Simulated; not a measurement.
# InAs: stackings

This session works out how other stackings of the layers compare in energy and gap, starting from InAs; the parent structure is relaxed first.

Program: an electronic-structure code. Level of theory: DFT r2SCAN, scalar-relativistic, plane waves, PAW. These are calculated values, not measurements.

**1. Starting point**

It takes space group P6_3mc (No. 186, hexagonal). The conventional cell has a = 4.268 Å, b = 4.268 Å, c = 6.970 Å, α = 90.00°, β = 90.00°, γ = 120.00°. In (site symmetry 3m) has 4 As at 2.61 Å as nearest neighbours. As (site symmetry 3m) is surrounded by 4 In at 2.61 Å.

As a file:

```xyz
4
Lattice="4.2681 0.0000 0.0000 -2.1340 3.6963 0.0000 0.0000 0.0000 6.9698" Properties=species:S:1:pos:R:3 pbc="T T T"
In    0.0000    0.0000    0.0000
As    0.0000    0.0000    2.6137
In    0.0000    2.4642    3.4849
As    0.0000    2.4642    6.0986
```

The cell was made up by rule, so the compound may not exist in this form.

**2. A first look at the start**

Contents of input.yaml:

```yaml
crystal:
  lattice:
    - [4.268097, 0.0, 0.0]
    - [-2.134048, 3.69628, 0.0]
    - [0.0, 0.0, 6.969772]
  atoms:
    - { symbol: In, position: [0.0, 0.0, 0.0] }
    - { symbol: As, position: [0.0, 0.0, 0.375] }
    - { symbol: In, position: [0.33333333, 0.66666667, 0.5] }
    - { symbol: As, position: [0.33333333, 0.66666667, 0.875] }
basis:
  ecutwfc: 500
kpoints:
  mp_grid: { grid: [6, 6, 4] }
hamiltonian:
  xc: r2scan
scf:
  occupations: { method: gaussian, width: 0.1 }
output:
  forces: true
  stress: true
  eigenvalues: true
```

Command:

```bash
$ dft run input.yaml --threads 1 --pin off --max-ram 2560MiB --backend cpu --events-out ev --progress --plain --runs-dir out
```

Standard output (excerpt; [...] marks lines left out):

```text
[...]
SCF converged after 7 iterations
Free energy (F): -20954.284658 eV
[...]
E sigma→0 (E₀):  -20954.284631 eV
Entropy (-TS):   -0.000054 eV (-0.013 meV/atom)
Fermi energy:    7.917242 eV
[...]
--- Forces (eV/Å), atoms counted from 1 ---
  atom   1  In    -0.00000000     0.00000000    -0.01675912
  atom   2  As    -0.00000000     0.00000000     0.01676055
  atom   3  In     0.00000000    -0.00000000    -0.01675912
  atom   4  As     0.00000000     0.00000000     0.01676055
[...]
--- Stress (GPa, compression-positive) ---
        2.042117      -0.000000      -0.000000
       -0.000000       2.042117       0.000000
       -0.000000       0.000000       2.656128
  P = ⅓ Tr σ = 2.2468 GPa (22.468 kbar)
--- Band table (eV; the first three rows and the last of 21) ---
[...]
```

Run time: 35 s. Hardware: 1 thread of Intel Xeon at 2.50GHz (Skylake/Cascade Lake), shared host; peak memory 0.59 GiB.

Read-out: pressure 2.2 GPa, largest force 0.02 eV/Å, gap on this mesh 0.35 eV. The gap decides the next run's mesh: 12×12×6 points and a smearing of 0.02 eV.

**3. The relaxation**

Edit input.yaml of step 2 so:

```diff
@@ -13,3 +13,3 @@
 kpoints:
-  mp_grid: { grid: [6, 6, 4] }
+  mp_grid: { grid: [12, 12, 6] }
 hamiltonian:
@@ -17,3 +17,3 @@
 scf:
-  occupations: { method: gaussian, width: 0.1 }
+  occupations: { method: gaussian, width: 0.02 }
 output:
@@ -22 +22,6 @@
   eigenvalues: true
+relax:
+  adjacent_minimum: "off"
+  f_tol: 0.005
+  max_steps: 80
+  cell: { stress_tol: 0.05 }
```

Command:

```bash
$ dft run input.yaml --threads 1 --pin off --max-ram 2560MiB --backend cpu --events-out ev --progress --plain --runs-dir out
```

Standard output:

```text
Warning: RAYON_NUM_THREADS=1 ignored (pool sized by the plan → 1); use --threads N
Engine: dft, x86_64-unknown-linux-gnu
Pseudopotentials: kind: paw
Pseudopotential: In, paw, valence charge 13, recommended cutoff 500 eV (meta_gga), In.paw
Pseudopotential: As, paw, valence charge 15, recommended cutoff 500 eV (meta_gga), As.paw
Functional definition: r2SCAN
  parameter k0 = 0.174
  parameter k1 = 0.065
  parameter a1 = 4.9479
  exchange = r2scan_x(k0 = k0, k1 = k1, a1 = a1)
  correlation = r2scan_c
Crystal: 4 atoms, lattice volume = 109.956 Å³
Basis set: ecut = 500 eV, 2779 PW (Γ), exchange–correlation on 128×128×216 points (64 copies of the dense FFT grid, shifted against one another)
Bands: 34, of which v1, the nominal top of the filled ones, is band 28 counted from 1 (27 counted from 0)
Symmetry: 12 space group operations
Space group: P63mc (ITA 186), of the structure as read, at distance tolerance 4.8e-5 Å
k-points: 76 of 864 (time reversal used)
Non-local potential: In, projectors of the file, l = 0: 2, l = 1: 2, l = 2: 2, l = 3: 2
Non-local potential: As, projectors of the file, l = 0: 2, l = 1: 2, l = 2: 3, l = 3: 1
PAW form: soft (Blöchl's): semilocal exchange-correlation on the pseudo side does not see the compensation charge
PAW frozen core: In, regenerated for the run's functional (the file was generated under x = pbe(κ = 0.804, μ = 0.2195149727645171), c = pbe(β = 0.06672455060314922))
PAW frozen core: As, regenerated for the run's functional (the file was generated under x = pbe(κ = 0.804, μ = 0.2195149727645171), c = pbe(β = 0.06672455060314922))
PAW one-centre angular grid: In, 590 points (default); XC on 289 of its mesh's 2783 points in the sphere
PAW one-centre angular grid: As, 590 points (default); XC on 160 Gauss nodes
Initial density: superposition of atomic densities (neutral atoms: chi_scale 0, normalization atom), corrected by the library's trained network
Initial wavefunctions: pseudopotential atomic-orbital guess
Functional: x = r2scan, c = r2scan; τ floored in thin density (d = 2e-4 eV/Å³)
SCF iter   1: F=—  HF=-20954.284139 eV  |F-HF|=—  |Δ(HF+E_count)|=         —  Δρ=6.02e-3  dr2=2.21e-2  dr2_τ=1.74e-2  ethr=1.77e-3  ⟨swp⟩=6.8  Hψ=11526  notcnv=0
preconditioner: auto → Resta (q_TF=auto, 2.438 Å⁻¹)  ε∞=3.1  [insulator: Δε(μ)=0.305 eV  Ē_g=14.795 eV  σ=0.020 eV  W_gap=1.00  n_scr=22 (ndim 8)  ℏωp=21.2 eV  f_vac=0.095  D(μ)=0.00/eV (n_scr^D=0)  ε∞_Penn≈3.1]
SCF iter   2: F=—  HF=-20954.300116 eV  |F-HF|=—  |Δ(HF+E_count)|=   1.60e-2  Δρ=2.48e-3  dr2=4.06e-3  dr2_τ=1.46e-4  ethr=3.94e-5  ⟨swp⟩=3.0  Hψ=6003  notcnv=0  defer=110
SCF iter   3: F=—  HF=-20954.300552 eV  |F-HF|=—  |Δ(HF+E_count)|=   4.36e-4  Δρ=8.64e-4  dr2=7.39e-4  dr2_τ=1.37e-5  ethr=7.26e-6  ⟨swp⟩=3.0  Hψ=4187  notcnv=0  defer=110
SCF iter   4: F=—  HF=-20954.300696 eV  |F-HF|=—  |Δ(HF+E_count)|=   1.44e-4  Δρ=2.25e-4  dr2=6.04e-5  dr2_τ=1.48e-6  ethr=1.32e-6  ⟨swp⟩=2.3  Hψ=4332  notcnv=0  defer=110
SCF iter   5: F=—  HF=-20954.300719 eV  |F-HF|=—  |Δ(HF+E_count)|=   2.30e-5  Δρ=6.43e-5  dr2=5.86e-6  dr2_τ=8.28e-8  ethr=1.08e-7  ⟨swp⟩=2.0  Hψ=4602  notcnv=0  defer=110
SCF iter   6: F=—  HF=-20954.300723 eV  |F-HF|=—  |Δ(HF+E_count)|=   4.49e-6  Δρ=9.75e-6  dr2=1.05e-7  dr2_τ=2.74e-9  ethr=1.05e-8  ⟨swp⟩=2.0  Hψ=3582  notcnv=0  defer=110
SCF iter   7: F=-20954.300723 eV  HF=-20954.300723 eV  |F-HF|=1.71e-9  |Δ(HF+E_count)|=   9.44e-8  Δρ=2.16e-6  dr2=5.04e-9  dr2_τ=1.74e-10  ethr=1.79e-10  ⟨swp⟩=9.0  Hψ=10882  notcnv=0
SCF 1 converged in 7 iterations: F = -20954.300723 eV  dr2 = 5.04e-9
relax step   1: F+E_penalty+E_count = -20954.30072343 eV  Δ(F+E_penalty+E_count) = +0.000e0 eV  max|allowed force component| = 1.988e-2 eV/Å  Δτ_max = 0.0000 Å  P = +2.259 GPa  Ω = 109.956 Å³  (7 SCF iters, dr2 threshold 1.00e-7 eV, accepted)
Crystal: 4 atoms, lattice volume = 116.062 Å³
Basis set: ecut = 500 eV, 2949 PW (Γ), exchange–correlation on 128×128×216 points (64 copies of the dense FFT grid, shifted against one another)
Initial density: handed on by an earlier stage of this run
Initial wavefunctions: those handed on with the density
iter 1 solved again at ethr=7.74e-6 eV; its pass at ethr=3.10e-3 eV (dr2=4.33e-3 eV) is discarded
SCF iter   1: F=—  HF=-20954.224262 eV  |F-HF|=—  |Δ(HF+E_count)|=         —  Δρ=1.48e-3  dr2=4.03e-3  dr2_τ=3.48e-2  ethr=7.74e-6  ⟨swp⟩=2.1  Hψ=14922  notcnv=0
preconditioner: auto → Resta (q_TF=auto, 2.416 Å⁻¹)  ε∞=3.0  [insulator: Δε(μ)=0.109 eV  Ē_g=14.489 eV  σ=0.020 eV  W_gap=1.00  n_scr=22 (ndim 8)  ℏωp=20.7 eV  f_vac=0.118  D(μ)=0.00/eV (n_scr^D=0)  ε∞_Penn≈3.0]
SCF iter   2: F=—  HF=-20954.322235 eV  |F-HF|=—  |Δ(HF+E_count)|=   9.80e-2  Δρ=1.59e-3  dr2=4.75e-3  dr2_τ=2.78e-5  ethr=7.20e-6  ⟨swp⟩=3.1  Hψ=5205  notcnv=0
SCF iter   3: F=—  HF=-20954.321528 eV  |F-HF|=—  |Δ(HF+E_count)|=   7.08e-4  Δρ=6.81e-4  dr2=7.43e-4  dr2_τ=1.29e-5  ethr=7.20e-6  ⟨swp⟩=2.0  Hψ=3612  notcnv=0
SCF iter   4: F=—  HF=-20954.321630 eV  |F-HF|=—  |Δ(HF+E_count)|=   1.03e-4  Δρ=2.58e-4  dr2=5.95e-5  dr2_τ=1.48e-6  ethr=1.33e-6  ⟨swp⟩=2.0  Hψ=4724  notcnv=0
SCF iter   5: F=—  HF=-20954.321596 eV  |F-HF|=—  |Δ(HF+E_count)|=   3.41e-5  Δρ=2.27e-4  dr2=7.69e-5  dr2_τ=7.17e-7  ethr=1.06e-7  ⟨swp⟩=2.0  Hψ=4713  notcnv=0
SCF iter   6: F=—  HF=-20954.321585 eV  |F-HF|=—  |Δ(HF+E_count)|=   1.13e-5  Δρ=6.68e-5  dr2=8.45e-6  dr2_τ=5.10e-8  ethr=1.06e-7  ⟨swp⟩=2.0  Hψ=3003  notcnv=0
SCF iter   7: F=—  HF=-20954.321584 eV  |F-HF|=—  |Δ(HF+E_count)|=   9.78e-7  Δρ=3.14e-5  dr2=1.52e-6  dr2_τ=9.04e-9  ethr=1.51e-8  ⟨swp⟩=2.0  Hψ=3126  notcnv=0
SCF iter   8: F=-20954.321584 eV  HF=-20954.321584 eV  |F-HF|=4.72e-8  |Δ(HF+E_count)|=   1.23e-7  Δρ=9.36e-6  dr2=1.48e-7  dr2_τ=8.65e-10  ethr=7.14e-10  ⟨swp⟩=3.0  Hψ=8979  notcnv=0
SCF 2 converged in 8 iterations: F = -20954.321584 eV  dr2 = 1.48e-7
relax step   2: F+E_penalty+E_count = -20954.32158359 eV  Δ(F+E_penalty+E_count) = -2.086e-2 eV  max|allowed force component| = 1.709e-2 eV/Å  Δτ_max = 0.0053 Å  P = -0.996 GPa  Ω = 116.062 Å³  energy of the carried Pulay correction = -5.670e-4 eV  (8 SCF iters, dr2 threshold 4.00e-7 eV, accepted)
Crystal: 4 atoms, lattice volume = 114.143 Å³
Basis set: ecut = 500 eV, 2875 PW (Γ), exchange–correlation on 128×128×216 points (64 copies of the dense FFT grid, shifted against one another)
iter 1 solved again at ethr=8.15e-7 eV; its pass at ethr=3.10e-3 eV (dr2=4.56e-4 eV) is discarded
SCF iter   1: F=—  HF=-20954.318624 eV  |F-HF|=—  |Δ(HF+E_count)|=         —  Δρ=5.24e-4  dr2=4.09e-4  dr2_τ=3.80e-3  ethr=8.15e-7  ⟨swp⟩=2.9  Hψ=14166  notcnv=0
preconditioner: auto → Resta (q_TF=auto, 2.423 Å⁻¹)  ε∞=3.0  [insulator: Δε(μ)=0.102 eV  Ē_g=14.576 eV  σ=0.020 eV  W_gap=1.00  n_scr=22 (ndim 8)  ℏωp=20.9 eV  f_vac=0.096  D(μ)=0.00/eV (n_scr^D=0)  ε∞_Penn≈3.0]
SCF iter   2: F=—  HF=-20954.328732 eV  |F-HF|=—  |Δ(HF+E_count)|=   1.01e-2  Δρ=4.97e-4  dr2=4.34e-4  dr2_τ=2.81e-6  ethr=7.31e-7  ⟨swp⟩=2.9  Hψ=4875  notcnv=0
SCF iter   3: F=—  HF=-20954.328685 eV  |F-HF|=—  |Δ(HF+E_count)|=   4.72e-5  Δρ=2.24e-4  dr2=7.78e-5  dr2_τ=8.66e-7  ethr=7.31e-7  ⟨swp⟩=2.0  Hψ=3118  notcnv=0
SCF iter   4: F=—  HF=-20954.328697 eV  |F-HF|=—  |Δ(HF+E_count)|=   1.14e-5  Δρ=5.64e-5  dr2=2.63e-6  dr2_τ=1.29e-7  ethr=1.39e-7  ⟨swp⟩=2.0  Hψ=4712  notcnv=0
SCF iter   5: F=—  HF=-20954.328693 eV  |F-HF|=—  |Δ(HF+E_count)|=   3.04e-6  Δρ=4.70e-5  dr2=3.20e-6  dr2_τ=3.56e-8  ethr=4.69e-9  ⟨swp⟩=2.0  Hψ=4712  notcnv=0
SCF iter   6: F=—  HF=-20954.328693 eV  |F-HF|=—  |Δ(HF+E_count)|=   2.20e-7  Δρ=1.53e-5  dr2=4.50e-7  dr2_τ=2.81e-9  ethr=4.69e-9  ⟨swp⟩=2.0  Hψ=2962  notcnv=0
SCF iter   7: F=-20954.328693 eV  HF=-20954.328693 eV  |F-HF|=2.53e-8  |Δ(HF+E_count)|=   3.81e-8  Δρ=7.33e-6  dr2=8.41e-8  dr2_τ=6.39e-10  ethr=7.14e-10  ⟨swp⟩=4.0  Hψ=7701  notcnv=0
SCF 3 converged in 7 iterations: F = -20954.328693 eV  dr2 = 8.41e-8
relax step   3: F+E_penalty+E_count = -20954.32869321 eV  Δ(F+E_penalty+E_count) = -7.110e-3 eV  max|allowed force component| = 4.163e-3 eV/Å  Δτ_max = 0.0036 Å  P = -0.078 GPa  Ω = 114.143 Å³  energy of the carried Pulay correction = -3.921e-4 eV  (7 SCF iters, dr2 threshold 4.00e-7 eV, accepted)
Crystal: 4 atoms, lattice volume = 113.969 Å³
iter 1 solved again at ethr=1.62e-8 eV; its pass at ethr=3.10e-3 eV (dr2=9.06e-6 eV) is discarded
SCF iter   1: F=—  HF=-20954.328636 eV  |F-HF|=—  |Δ(HF+E_count)|=         —  Δρ=8.41e-5  dr2=7.38e-6  dr2_τ=6.09e-5  ethr=1.62e-8  ⟨swp⟩=3.3  Hψ=13032  notcnv=0
preconditioner: auto → Resta (q_TF=auto, 2.424 Å⁻¹)  ε∞=3.0  [insulator: Δε(μ)=0.133 eV  Ē_g=14.578 eV  σ=0.020 eV  W_gap=1.00  n_scr=22 (ndim 8)  ℏωp=20.9 eV  f_vac=0.100  D(μ)=0.00/eV (n_scr^D=0)  ε∞_Penn≈3.0]
SCF iter   2: F=—  HF=-20954.328752 eV  |F-HF|=—  |Δ(HF+E_count)|=   1.16e-4  Δρ=5.27e-5  dr2=4.40e-6  dr2_τ=6.78e-8  ethr=1.32e-8  ⟨swp⟩=2.9  Hψ=4116  notcnv=0
SCF iter   3: F=—  HF=-20954.328752 eV  |F-HF|=—  |Δ(HF+E_count)|=   3.63e-7  Δρ=2.79e-5  dr2=1.17e-6  dr2_τ=1.38e-8  ethr=7.85e-9  ⟨swp⟩=1.8  Hψ=2706  notcnv=0
SCF iter   4: F=—  HF=-20954.328752 eV  |F-HF|=—  |Δ(HF+E_count)|=   9.72e-8  Δρ=5.59e-6  dr2=3.26e-8  dr2_τ=1.32e-9  ethr=2.09e-9  ⟨swp⟩=2.0  Hψ=4712  notcnv=0
SCF iter   5: F=—  HF=-20954.328752 eV  |F-HF|=—  |Δ(HF+E_count)|=   1.91e-8  Δρ=3.88e-6  dr2=2.05e-8  dr2_τ=2.16e-10  ethr=3.09e-11  ⟨swp⟩=5.8  Hψ=10606  notcnv=0
SCF iter   6: F=-20954.328752 eV  HF=-20954.328752 eV  |F-HF|=3.78e-10  |Δ(HF+E_count)|=   3.53e-9  Δρ=9.77e-7  dr2=1.67e-9  dr2_τ=2.19e-11  ethr=3.09e-11  ⟨swp⟩=4.0  Hψ=7764  notcnv=0
SCF 4 converged in 6 iterations: F = -20954.328752 eV  dr2 = 1.67e-9
relax step   4: F+E_penalty+E_count = -20954.32875174 eV  Δ(F+E_penalty+E_count) = -5.853e-5 eV  max|allowed force component| = 1.217e-3 eV/Å  Δτ_max = 0.0008 Å  P = +0.008 GPa  Ω = 113.969 Å³  energy of the carried Pulay correction = -3.761e-4 eV  (6 SCF iters, dr2 threshold 1.73e-8 eV, accepted)
Initial wavefunctions: pseudopotential atomic-orbital guess (no wavefunctions were taken with the density)
iter 1 solved again at ethr=5.77e-8 eV; its pass at ethr=3.10e-3 eV (dr2=3.23e-5 eV) is discarded
SCF iter   1: F=—  HF=-20954.329169 eV  |F-HF|=—  |Δ(HF+E_count)|=         —  Δρ=3.79e-5  dr2=1.36e-7  dr2_τ=6.23e-7  ethr=5.77e-8  ⟨swp⟩=3.4  Hψ=17802  notcnv=0
preconditioner: auto → Resta (q_TF=auto, 2.424 Å⁻¹)  ε∞=3.0  [insulator: Δε(μ)=0.135 eV  Ē_g=14.578 eV  σ=0.020 eV  W_gap=1.00  n_scr=22 (ndim 8)  ℏωp=20.9 eV  f_vac=0.100  D(μ)=0.00/eV (n_scr^D=0)  ε∞_Penn≈3.0]
SCF iter   2: F=—  HF=-20954.329174 eV  |F-HF|=—  |Δ(HF+E_count)|=   5.73e-6  Δρ=1.94e-5  dr2=4.03e-8  dr2_τ=6.69e-8  ethr=2.43e-10  ⟨swp⟩=2.0  Hψ=4713  notcnv=0
SCF iter   3: F=—  HF=-20954.329176 eV  |F-HF|=—  |Δ(HF+E_count)|=   1.35e-6  Δρ=4.12e-6  dr2=3.22e-9  dr2_τ=2.70e-9  ethr=7.19e-11  ⟨swp⟩=2.0  Hψ=3952  notcnv=0
SCF iter   4: F=—  HF=-20954.329176 eV  |F-HF|=—  |Δ(HF+E_count)|=   5.25e-8  Δρ=4.23e-7  dr2=1.12e-10  dr2_τ=1.65e-11  ethr=5.76e-12  ⟨swp⟩=2.0  Hψ=4712  notcnv=0
SCF iter   5: F=-20954.329176 eV  HF=-20954.329176 eV  |F-HF|=1.27e-10  |Δ(HF+E_count)|=  9.46e-11  Δρ=1.73e-7  dr2=1.09e-11  dr2_τ=6.16e-12  ethr=1.00e-12  ⟨swp⟩=4.9  Hψ=9049  notcnv=0
SCF 5 converged in 5 iterations: F = -20954.329176 eV  dr2 = 1.09e-11
relax step   5: F+E_penalty+E_count = -20954.32917574 eV  Δ(F+E_penalty+E_count) = -4.240e-4 eV  max|allowed force component| = 1.213e-3 eV/Å  Δτ_max = 0.0000 Å  P = +0.012 GPa  Ω = 113.969 Å³  stress off target by 1.74e-2 GPa  SCF on the basis re-selected at this cell (its energy is not comparable with the rows above)  (5 SCF iters)
basis re-selected at this cell: Δ(F+E_penalty+E_count) = -4.240e-4 eV, ΔP = +0.004 GPa vs the last step (what re-selecting the basis moved, of the pressure what is left beyond the Pulay correction that the steps carried, after the strain that the cell walked since its last selection, with what the two solves' SCF thresholds leave and, on support functions, any second-order correction that the steps lacked; it is no measure of the basis error at this ecutwfc). This SCF's stress stands 1.74e-2 GPa from its target on what of the cell is left free (relax.cell.stress_tol is 5.00e-2 GPa) and its largest allowed force component is 1.21e-3 eV/Å (relax.f_tol is 5.00e-3 eV/Å): within both
SCF converged after 5 iterations
Free energy (F): -20954.329176 eV
Harris-Foulkes:  -20954.329176 eV  (|F-HF|=1.27e-10)
Internal energy: -20954.329176 eV  (E = F + TS)
E sigma→0 (E₀):  -20954.329176 eV
Fermi energy:    7.333303 eV
--- Per-component energies (eV) ---
  E_band       = -679.990103
  E_kinetic    = 692.027300
  E_local      = -6652.102449  (includes V_loc(G=0)·N_el)
  E_nonlocal   = -603.998381
  E_hartree    = 3215.043607
  E_xc         = -549.374219
  E_vxc        = -380.819870  (∫ρ·V_xc dr)
  E_paw        = -12066.268274  (= ΣΔE_a)
  E_vpaw       = -188.678028  (= ΣTr[D̂ρ^β])
  E_aug_tail   = 0.000001  (compensation charges beyond the density's cutoff)
  E_vtau       = 23.494297  (kinetic-family band-sum trace: ∫τ·v_τ [+ j·A + Jᵃ·Aᵃ] dr)
  E_ewald      = -4988.673037
  E_core_change = -0.983724  (= ΣΔE_core)
  E_smearing   = -0.000000  (= −TS)
  E_closure    = 0.000000  (closes the sum)
  Σ components = -20954.329176   (vs F -20954.329176, Δ=0.00e0)
--- Forces (eV/Å), atoms counted from 1 ---
  atom   1  In    -0.00000000     0.00000000    -0.00121282
  atom   2  As    -0.00000000     0.00000000     0.00121285
  atom   3  In     0.00000000    -0.00000000    -0.00121282
  atom   4  As     0.00000000    -0.00000000     0.00121285
  max |Σ_I F_I| component: 7.13e-8 eV/Å
--- Stress (GPa, compression-positive) ---
        0.017405      -0.000000       0.000000
        0.000000       0.017405      -0.000000
       -0.000000      -0.000000       0.001085
  P = ⅓ Tr σ = 0.0120 GPa (0.120 kbar)
--- Band table (eV; the first three rows and the last of 76) ---
  k-point 0: bands = ["-28.3362", "-28.3362", "-28.3341", "-28.3341", "-28.3340", "-28.3340", "-28.3254", "-28.3254", "-28.3251", "-28.3251", "-7.7428", "-7.6251", "-7.6207", "-7.6207", "-7.6006", "-7.6006", "-7.5109", "-7.5109", "-7.4899", "-7.4899", "-4.8885", "-3.4439", "1.4879", "6.2311", "6.2311", "7.1355", "7.2647", "7.2647", "7.3999", "8.2995", "11.3660", "11.3660", "11.6705", "12.9581"]
  k-point 1: bands = ["-28.3362", "-28.3362", "-28.3341", "-28.3341", "-28.3340", "-28.3340", "-28.3254", "-28.3254", "-28.3251", "-28.3251", "-7.7353", "-7.6336", "-7.6196", "-7.6196", "-7.6022", "-7.6022", "-7.5093", "-7.5093", "-7.4911", "-7.4911", "-4.8169", "-3.5843", "1.7660", "6.0045", "6.2886", "6.2886", "7.1793", "7.1793", "8.3694", "8.3716", "11.4467", "11.4467", "11.5537", "12.7964"]
  k-point 2: bands = ["-28.3362", "-28.3362", "-28.3341", "-28.3341", "-28.3341", "-28.3341", "-28.3254", "-28.3254", "-28.3252", "-28.3252", "-7.7148", "-7.6561", "-7.6164", "-7.6164", "-7.6064", "-7.6064", "-7.5050", "-7.5050", "-7.4945", "-7.4945", "-4.6099", "-3.9171", "2.5061", "4.7381", "6.4523", "6.4523", "6.9615", "6.9615", "8.5758", "8.9346", "11.6750", "11.6750", "11.7368", "12.4255"]
  k-point 75: bands = ["-28.3359", "-28.3359", "-28.3341", "-28.3341", "-28.3340", "-28.3340", "-28.3251", "-28.3251", "-28.3251", "-28.3251", "-7.7697", "-7.7697", "-7.5754", "-7.5754", "-7.5722", "-7.5722", "-7.5041", "-7.5041", "-7.5027", "-7.5027", "-3.0110", "-3.0110", "1.5182", "1.5182", "4.0829", "4.0829", "5.7873", "5.7873", "9.7250", "9.7250", "12.1461", "12.1461", "13.1718", "13.1718"]
--- Relaxed structure (4 steps of the walk, 4 accepted, 1 SCFs on fresh bases) ---
  F+E_penalty+E_count = -20954.32917574 eV   max|allowed force component| = 1.213e-3 eV/Å   (the final SCF, on the basis selected at the relaxed cell)
  cell:  # Å, volume = 113.9687 Å³
    - [4.309726426000714, -2.914907808816714e-7, -2.078896866008254e-18]
    - [-2.1548629605619354, 3.7323327140231246, 1.0394483112345795e-18]
    - [-3.394823970990529e-18, 1.494348458932802e-33, 7.085258172226768]
  atoms:
    - { symbol: In, position: [3.237110369918428e-17, -2.312964641610148e-17, 0.000344227288035385] }
    - { symbol: As, position: [3.239190634634338e-17, -2.3129646414476816e-17, 0.3746557727119646] }
    - { symbol: In, position: [0.3333333333333333, 0.6666666666666666, 0.5003442272880353] }
    - { symbol: As, position: [0.3333333333333333, 0.6666666666666666, 0.8746557727119644] }
```

Wall time 11 min (1 thread of Intel Xeon at 2.50GHz (Skylake/Cascade Lake), shared host); peak memory 0.73 GiB.

The steps of the relaxation:

| step | energy from step 1 (eV/cell) | largest force component (eV/Å) | pressure (GPa) | volume (Å³) |
| --- | --- | --- | --- | --- |
| 1 | 0.0000 | 0.0199 | 2.26 | 109.96 |
| 2 | -0.0209 | 0.0171 | -1.00 | 116.06 |
| 3 | -0.0280 | 0.0042 | -0.08 | 114.14 |
| 4 | -0.0280 | 0.0012 | 0.01 | 113.97 |
| 5 | -0.0285 | 0.0012 | 0.01 | 113.97 |

Step 1 is the start. Step 5 repeats the geometry before it on a plane-wave basis chosen anew for that cell, so its energy need not be comparable with the rows above.

|  | before | after | change |
| --- | --- | --- | --- |
| a (Å) | 4.268 | 4.310 | +1.0 % |
| b (Å) | 4.268 | 4.310 | +1.0 % |
| c (Å) | 6.970 | 7.085 | +1.7 % |
| volume (Å³/atom) | 27.49 | 28.49 | +3.6 % |
| shortest distance (Å) | 2.614 | 2.643 | +1.1 % |
| space group (0.01 Å) | P6_3mc | P6_3mc | same |

Forces and stress were held to the start's 12 operations: a distortion of lower symmetry was not tested.

**4. Next: the stacking ABC (kkk)**

Close-packed layers are stacked in the order given (tetrahedral net, a letter for each double layer) and fully relaxed; h and k in a name mark layers with hexagonal and cubic surroundings. Energies count from the base stacking, -5238.5823 eV an atom.

The cell holds 3 In, 3 As: a = 4.310 Å, b = 4.310 Å, c = 10.628 Å, α = 90.00°, β = 90.00°, γ = 120.00°.

(Part 1 of 3 ends here.)
